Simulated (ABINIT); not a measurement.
WS:

```
W S
1.0
     3.44485    0.00000    0.00000
     0.00000    3.44485    0.00000
     0.00000    0.00000    3.44485
W S
1 1
Cartesian
  1.7224 1.7224 1.7224
  0.0000 0.0000 0.0000
```

The cell was built by a generator and needn't be a form met in nature.

| Property | Result |
| --- | --- |
| Program | ABINIT 10.8.3 (patched build) |
| Task | single point |
| Functional | PBE |
| Potentials or basis | JTH PAW PBE v2.0 |
| Cutoff | 544 eV |
| k mesh | 8 × 8 × 8 |
| Occupations | fermi-dirac, width 0.05 eV |
| Spin | no spin polarisation |

On this cell: pressure -35.8 GPa; largest force zero by symmetry; band gap on the k mesh none (metal or under the smearing width).

The same run follows on a disturbed copy (atoms moved at random, drawn with an rms of 0.05 Å):

```
W S
1.0
     3.44485    0.00000    0.00000
     0.00000    3.44485    0.00000
     0.00000    0.00000    3.44485
W S
1 1
Direct
  0.50260 0.49535 0.50050
  0.01259 0.00206 0.00004
```

What does the disturbed cell give?

The energy (extrapolated to zero smearing) moves by -1.8 meV/atom; pressure -35.8 GPa; largest force 0.165 eV/Å; band gap on the k mesh none (metal or under the smearing width).

Forces on the atoms (eV/Å):
```
W   -0.138 -0.090  0.006
S    0.138  0.090 -0.006
```

The energy falls, though the first cell shows no forces: that form is unstable against this distortion, unless noise or another electronic state is at work.

Caveats: the pressure on the cell as given is tens of GPa (some runs); the cell as given lies far from equilibrium (some runs).

Timing: of two timed runs behind this (PBE single point; inputs of 2 atoms), the shorter took 20 s of wall time and the longer 2.2 min, on one thread of Arm Neoverse V1. Launch command: `abinit run.abi > log 2>&1`. The hosts were shared with other jobs.
